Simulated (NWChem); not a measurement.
# A workflow on the pair CH4Si···ZnH2S

We compute the energy (singlet CH6SSiZn, BLYP-D3(0)/cc-pVDZ), then the energy (singlet CH4Si, BLYP-D3(0)/cc-pVDZ), then the energy (singlet ZnH2S, BLYP-D3(0)/cc-pVDZ), then the energy (singlet CH4Si, BLYP-D3(0)/cc-pVDZ), then the energy (singlet ZnH2S, BLYP-D3(0)/cc-pVDZ) of CH6SSiZn and its partners. 

Program for the calculation: NWChem 7.3.0.

## Step 1: Starting point

The species is CH6SSiZn (10 atoms), meant as a singlet with charge 0. The two molecules were placed rigidly side by side, at 0.8 times their contact distance; the pair isn't optimised.

Bond lengths: C1–Si2 1.892 Å, S7–Zn8 2.172 Å, C1–H3 1.098 Å, C1–H4 1.091 Å, C1–H5 1.098 Å, Si2–H6 1.531 Å, S7–H9 1.345 Å, Zn8–H10 1.532 Å. Angles: C1–Si2–H6 94.2°, Si2–C1–H3 109.7°, Si2–C1–H4 113.8°, Si2–C1–H5 109.5°, S7–Zn8–H10 179.1°, Zn8–S7–H9 92.7°, H3–C1–H4 109.0°, H3–C1–H5 105.5°, H4–C1–H5 109.0°.

## Step 2: The energy at BLYP-D3(0)/cc-pVDZ (run 1)

mol.nw reads:

```
start mol
memory 2200 mb

geometry units angstroms noautosym nocenter noautoz
  C     -0.093520    -0.366020    -0.370300
  Si     0.917280     0.209780     1.122300
  H     -1.156920    -0.410120    -0.102200
  H      0.214980    -1.335620    -0.763000
  H     -0.024020     0.381980    -1.170800
  H      0.142180     1.519980     1.284000
  S     -0.681610    -0.110040     3.834090
  Zn    -1.982720    -0.968800     5.346860
  H      0.380650    -0.820420     4.253410
  H     -2.917680    -1.561490     6.405210
end

basis spherical bse
  * library cc-pVDZ
end

dft
  xc becke88 lyp
  disp vdw 3
  grid fine
  convergence energy 1e-08
  iterations 100
  mulliken
  noprint "final vectors analysis"
end

task dft energy
```

Run with:

```console
$ nwchem mol.nw > mol.out
```

Output:

```text
Northwest Computational Chemistry Package (NWChem) 7.3.0
             --------------------------------------------------------

           Job information
           ---------------

    nwchem branch   = 7.3.0
    use scalapack   = T
    input           = mol.nw
    prefix          = mol.
    data base       = ./mol.db
    status          = startup
    nproc           =        1

           Memory information
           ------------------

    heap     =     72089596 doubles =      550.0 Mbytes
    stack    =     72089601 doubles =      550.0 Mbytes
    global   =    144179200 doubles =     1100.0 Mbytes (distinct from heap & stack)
    total    =    288358397 doubles =     2200.0 Mbytes
    verify   = yes
    hardfail = no

           Directory information
           ---------------------

  0 permanent = .
  0 scratch   = .

                                NWChem Input Module
                                -------------------

 Scaling coordinates for geometry "geometry" by  1.889725989
 (inverse scale =  0.529177249)

[... 24 lines left out ...]
            Nuclear Dipole moment (a.u.)
[... 84 lines left out ...]
  convergence criterion.
[... 16 lines left out ...]
          Convergence on density requested:  1.00D-05
[... 21 lines left out ...]
          Spatial weights used:  Erf1
[... 3 lines left out ...]
          Convergence aids based upon iterative change in
[... 37 lines left out ...]
 Total energy =   -2505.974016
[... 1 line left out ...]
 2-e energy   =    1301.829006
[... 18 lines left out ...]
 Grid_pts file          = ./mol.gridpts.0
 Record size in doubles =  12289        No. of grid_pts per rec  =   3070
 Max. records in memory =    286        Max. recs in file   = *********

           Memory utilization after 1st SCF pass:
           Heap Space remaining (MW):       35.01            35005620
          Stack Space remaining (MW):       72.09            72088708

   convergence    iter        energy       DeltaE   RMS-Dens  Diis-err    time
 ---------------- ----- ----------------- --------- --------- ---------  ------
 d= 0,ls=0.0,diis     1  -2508.7618565387 -2.83D+03  9.48D-03  7.03D-01    74.0
 d= 0,ls=0.0,diis     2  -2508.7846513335 -2.28D-02  6.85D-03  3.51D-01   107.9
 d= 0,ls=0.0,diis     3  -2508.8087464180 -2.41D-02  2.85D-03  2.26D-01   142.0
 d= 0,ls=0.0,diis     4  -2508.8370656929 -2.83D-02  7.62D-04  5.72D-03   176.3
 d= 0,ls=0.0,diis     5  -2508.8378778082 -8.12D-04  1.82D-04  1.98D-03   210.9
  Resetting Diis
 d= 0,ls=0.0,diis     6  -2508.8379597559 -8.19D-05  1.35D-04  2.05D-04   245.0
 d= 0,ls=0.0,diis     7  -2508.8379913379 -3.16D-05  9.49D-05  1.63D-05   278.6
 d= 0,ls=0.0,diis     8  -2508.8379826130  8.72D-06  5.72D-05  8.00D-05   312.5
 d= 0,ls=0.0,diis     9  -2508.8379943739 -1.18D-05  1.00D-05  1.78D-06   346.7
 d= 0,ls=0.0,diis    10  -2508.8379945389 -1.65D-07  2.67D-06  1.52D-07   381.0
 d= 0,ls=0.0,diis    11  -2508.8379945580 -1.91D-08  5.20D-07  2.77D-09   415.0
```

Wall time 7.1 min (1 thread of AMD EPYC 9R45 (Zen 5), shared host).

Time ran out before the run finished.

## Step 3: CH4Si: a single-point energy at BLYP-D3(0)/cc-pVDZ (run 2)

calc.nw reads:

```
start calc
title "CH4Si BLYP"
memory stack 880 mb heap 220 mb global 1100 mb
charge 0
geometry units angstrom noautosym nocenter noautoz
  C    -0.093520   -0.366020   -0.370300
  Si    0.917280    0.209780    1.122300
  H    -1.156920   -0.410120   -0.102200
  H     0.214980   -1.335620   -0.763000
  H    -0.024020    0.381980   -1.170800
  H     0.142180    1.519980    1.284000
end
basis "ao basis" spherical bse
  C library cc-pVDZ
  Si library cc-pVDZ
  H library cc-pVDZ
end
dft
  xc becke88 lyp
  disp vdw 3
  grid fine
  convergence energy 1e-08
  maxiter 100
  mulliken
  noprint "final vectors analysis"
end
task dft energy
```

Run with:

```console
$ nwchem calc.nw > calc.out
```

Output:

```text
[...]
          Wavefunction type:  closed shell.
          No. of atoms     :     6
          No. of electrons :    24
[...]
          Charge           :     0
          Spin multiplicity:     1
[...]
          AO basis - number of functions:    52
[...]
              XC Information
              --------------
                    Becke 1988 Exchange Functional  1.000
              Lee-Yang-Parr Correlation Functional  1.000
[...]
 d= 0,ls=0.0,diis     1   -329.8810248794 -3.78D+02  1.11D-02  1.78D-01     1.0
[...]
 d= 0,ls=0.0,diis     8   -329.9016410598  5.81D-09  5.89D-06  7.66D-08     5.5
         Total DFT energy =     -329.901641059777
      One electron energy =     -550.944519054354
           Coulomb energy =      200.171672071655
    Exchange-Corr. energy =      -27.731422195844
 Nuclear repulsion energy =       48.603697178674
    Dispersion correction =       -0.001069059910
[...]
      Total Density - Mulliken Population Analysis
     ---------------------------------------------
    Atom       Charge   Shell Charges
 -----------   ------   -------------------------------------------------------
    1 C    6     6.13   2.02  0.66  0.43  2.13  0.87  0.02
    2 Si  14    13.86   2.00  2.03  0.96  0.83  6.01  1.15  0.74  0.14
    3 H    1     0.97   0.73  0.20  0.03
    4 H    1     0.98   0.74  0.20  0.03
    5 H    1     0.97   0.73  0.20  0.03
    6 H    1     1.10   0.74  0.36  0.01
[...]
```

It took 6 s on 1 thread of AMD EPYC 9R45 (Zen 5), shared host; peak memory 0.12 GiB.

## Step 4: ZnH2S: the energy at BLYP-D3(0)/cc-pVDZ (run 3)

h2szn.nw reads:

```
START h2szn
TITLE "H2SZn"
memory 2200 mb
charge 0

GEOMETRY units atomic noautosym nocenter noautoz
   S   -1.28805622  -0.20794546   7.24538004
   Zn  -3.74679778  -1.83076667  10.10410103
   H    0.71932425  -1.55036911   8.03778000
   H   -5.51361612  -2.95078845  12.10409267
END

BASIS "ao basis" spherical bse
   * library cc-pVDZ
END

DFT
   xc becke88 lyp
   mult 1
   disp vdw 3
   grid fine
   convergence energy 1e-08
   iterations 100
   mulliken
   noprint "final vectors analysis"
END

TASK dft energy
```

Run with:

```console
$ nwchem h2szn.nw > h2szn.out
```

Output:

```text
Northwest Computational Chemistry Package (NWChem) 7.3.0
             --------------------------------------------------------

           Job information
           ---------------

    nwchem branch   = 7.3.0
    use scalapack   = T
    input           = h2szn.nw
    prefix          = h2szn.
    data base       = ./h2szn.db
    status          = startup
    nproc           =        1

           Memory information
           ------------------

    heap     =     72089596 doubles =      550.0 Mbytes
    stack    =     72089601 doubles =      550.0 Mbytes
    global   =    144179200 doubles =     1100.0 Mbytes (distinct from heap & stack)
    total    =    288358397 doubles =     2200.0 Mbytes
    verify   = yes
    hardfail = no

           Directory information
           ---------------------

  0 permanent = .
  0 scratch   = .

                                NWChem Input Module
                                -------------------

                                       H2SZn
                                       -----

[... 21 lines left out ...]
            Nuclear Dipole moment (a.u.)
[... 72 lines left out ...]
  convergence criterion.
[... 16 lines left out ...]
          Convergence on density requested:  1.00D-05
[... 19 lines left out ...]
          Spatial weights used:  Erf1
[... 3 lines left out ...]
          Convergence aids based upon iterative change in
[... 37 lines left out ...]
 Total energy =   -2176.704222
[... 1 line left out ...]
 2-e energy   =     999.178521
[... 3 lines left out ...]
   Time after variat. SCF:     38.9

     ---------------------------------------------
      Total Density - Mulliken Population Analysis
     ---------------------------------------------

    Atom       Charge   Shell Charges
 -----------   ------   -------------------------------------------------------
    1 S   16    16.67   2.00  2.01  0.93  0.88  6.00  2.48  2.33  0.03
    2 Zn  30    29.39   2.00  2.00  2.00  0.00  0.94  0.11  6.00  6.00  0.17  0.11  0.07  9.54 -0.00  0.46  0.00
    3 H    1     0.79   0.57  0.18  0.03
    4 H    1     1.15   0.65  0.49  0.01
   Time prior to 1st pass:     38.9

 Grid_pts file          = ./h2szn.gridpts.0
 Record size in doubles =  12289        No. of grid_pts per rec  =   3070
 Max. records in memory =    135        Max. recs in file   = *********

           Memory utilization after 1st SCF pass:
           Heap Space remaining (MW):       36.87            36868044
          Stack Space remaining (MW):       72.09            72089076

   convergence    iter        energy       DeltaE   RMS-Dens  Diis-err    time
 ---------------- ----- ----------------- --------- --------- ---------  ------
 d= 0,ls=0.0,diis     1  -2178.8705938126 -2.32D+03  1.49D-02  5.38D-01    57.5
 d= 0,ls=0.0,diis     2  -2178.8605969918  1.00D-02  1.23D-02  4.09D-01    75.3
 d= 0,ls=0.0,diis     3  -2178.9063091922 -4.57D-02  4.29D-03  1.52D-01    92.9
 d= 0,ls=0.0,diis     4  -2178.9289356191 -2.26D-02  7.38D-04  1.68D-03   110.6
```

Wall time 2 min (1 thread of AMD EPYC 9R45 (Zen 5), shared host).

The run was cut off at its time limit.

## Step 5: CH4Si among ghost functions: the energy at BLYP-D3(0)/cc-pVDZ (with ghost functions) (run 4)

a.nw reads:

```
start a
title "CH4Si BLYP"
memory total 2200 mb
charge 0

geometry noautosym nocenter noautoz
  C    -0.093520   -0.366020   -0.370300
  Si    0.917280    0.209780    1.122300
  H    -1.156920   -0.410120   -0.102200
  H     0.214980   -1.335620   -0.763000
  H    -0.024020    0.381980   -1.170800
  H     0.142180    1.519980    1.284000
  bqS     -0.681610    -0.110040     3.834090
  bqZn    -1.982720    -0.968800     5.346860
  bqH      0.380650    -0.820420     4.253410
  bqH     -2.917680    -1.561490     6.405210
end

basis spherical bse
  C library cc-pVDZ
  Si library cc-pVDZ
  H library cc-pVDZ
  bqS library S cc-pVDZ
  bqZn library Zn cc-pVDZ
  bqH library H cc-pVDZ
end

dft
  xc becke88 lyp
  disp vdw 3
  grid fine
  convergence energy 1e-08
  iterations 100
  mulliken
  noprint "final vectors analysis"
end

task dft
```

Run with:

```console
$ nwchem a.nw > a.out
```

Output:

```text
[...]
          Wavefunction type:  closed shell.
          No. of atoms     :    10
          No. of electrons :    24
[...]
          Charge           :     0
          Spin multiplicity:     1
[...]
          AO basis - number of functions:   123
[...]
              XC Information
              --------------
                    Becke 1988 Exchange Functional  1.000
              Lee-Yang-Parr Correlation Functional  1.000
[...]
 d= 0,ls=0.0,diis     1   -329.8813039954 -3.78D+02  4.79D-03  1.80D-01    26.8
[...]
 d= 0,ls=0.0,diis    10   -329.9020500506 -6.43D-10  7.53D-08  5.57D-11   253.6
         Total DFT energy =     -329.902050050616
      One electron energy =     -550.926859600834
           Coulomb energy =      200.151797517716
    Exchange-Corr. energy =      -27.729616086262
 Nuclear repulsion energy =       48.603697178674
    Dispersion correction =       -0.001069059910
[...]
      Total Density - Mulliken Population Analysis
     ---------------------------------------------
    Atom       Charge   Shell Charges
 -----------   ------   -------------------------------------------------------
    1 C    6     6.13   2.02  0.66  0.42  2.13  0.87  0.02
    2 Si  14    13.85   2.00  2.03  0.96  0.81  6.01  1.15  0.75  0.14
    3 H    1     0.97   0.73  0.20  0.03
    4 H    1     0.98   0.74  0.20  0.03
    5 H    1     0.97   0.73  0.20  0.03
    6 H    1     1.11   0.74  0.36  0.01
    7 X    0     0.00  -0.00 -0.00 -0.00 -0.00 -0.00 -0.00  0.00  0.00
    8 X    0     0.00  -0.00 -0.00 -0.00 -0.00 -0.00  0.00  0.00 -0.00  0.00 -0.00  0.00 -0.00 -0.00  0.00 -0.00
    9 X    0     0.00  -0.00  0.00 -0.00
   10 X    0     0.00  -0.00  0.00  0.00
[...]
```

It took 4.2 min on 1 thread of AMD EPYC 9R45 (Zen 5), shared host; peak memory 0.18 GiB.

## Step 6: ZnH2S among ghost functions: a single-point energy at BLYP-D3(0)/cc-pVDZ (with ghost functions) (run 5)

run.nw reads:

```
start run
title "H2SZn"
memory 2200 mb
charge 0

geometry units angstrom noautosym nocenter noautoz
 S     -0.681610    -0.110040     3.834090
 Zn    -1.982720    -0.968800     5.346860
 H      0.380650    -0.820420     4.253410
 H     -2.917680    -1.561490     6.405210
 bqC     -0.093520    -0.366020    -0.370300
 bqSi     0.917280     0.209780     1.122300
 bqH     -1.156920    -0.410120    -0.102200
 bqH      0.214980    -1.335620    -0.763000
 bqH     -0.024020     0.381980    -1.170800
 bqH      0.142180     1.519980     1.284000
end

basis spherical bse
 S library cc-pVDZ
 Zn library cc-pVDZ
 H library cc-pVDZ
 bqC library C cc-pVDZ
 bqSi library Si cc-pVDZ
 bqH library H cc-pVDZ
end

dft
 xc becke88 lyp
 disp vdw 3
 grid fine
 convergence energy 1e-08
 iterations 100
 mulliken
 print low
end

task dft energy
```

Run with:

```console
$ nwchem run.nw > run.out
```

Output:

```text
[...]
 d= 0,ls=0.0,diis     1  -2178.8713852494 -2.32D+03  8.66D-03  5.41D-01    65.4
[...]
 d= 0,ls=0.0,diis    11  -2178.9300831557 -6.01D-09  2.38D-07  8.90D-10   345.5
         Total DFT energy =    -2178.930083155693
      One electron energy =    -3316.110057361823
           Coulomb energy =     1092.688517183273
    Exchange-Corr. energy =      -97.602373616379
 Nuclear repulsion energy =      142.095499396147
    Dispersion correction =       -0.001668756911
[...]
      Total Density - Mulliken Population Analysis
     ---------------------------------------------
    Atom       Charge   Shell Charges
 -----------   ------   -------------------------------------------------------
    1 S   16    16.20   2.00  2.04  0.96  0.84  6.01  2.37  1.95  0.04
    2 Zn  30    29.75   2.00  2.00  2.00  0.02  1.08  0.03  6.00  6.00  0.42  0.07  0.14  9.28  0.03  0.67  0.00
    3 H    1     0.93   0.71  0.18  0.04
    4 H    1     1.10   0.71  0.38  0.01
    5 X    0    -0.00   0.00  0.00 -0.00 -0.00  0.00  0.00
    6 X    0     0.02  -0.00 -0.00 -0.00  0.00 -0.00 -0.00  0.01 -0.00
    7 X    0     0.00  -0.00  0.00  0.00
    8 X    0     0.00   0.00  0.00 -0.00
    9 X    0     0.00   0.00  0.00  0.00
   10 X    0     0.00  -0.00  0.00  0.00
[...]
```

Wall time 5.8 min (1 thread of AMD EPYC 9R45 (Zen 5), shared host); peak memory 0.18 GiB.

## Step 7: Results

| quantity | value |
| --- | --- |
| CH4Si: total energy | -329.90164 Eh |
| CH4Si: dipole moment | 1.19 D |
| CH4Si: dispersion energy | -2.81 kJ/mol |
| CH4Si among ghost functions: total energy | -329.90205 Eh |
| CH4Si among ghost functions: dipole moment | 1.22 D |
| CH4Si among ghost functions: dispersion energy | -2.81 kJ/mol |
| ZnH2S among ghost functions: total energy | -2178.93008 Eh |
| ZnH2S among ghost functions: dispersion energy | -4.38 kJ/mol |
| run 1, BLYP-D3(0)/cc-pVDZ | no result (timeout) |
| ZnH2S | no result (timeout) |

**Reading.** Mulliken charges (CH4Si) run from -0.13 on C1 to +0.14 on Si2. 2 of the 5 runs did not end normally.
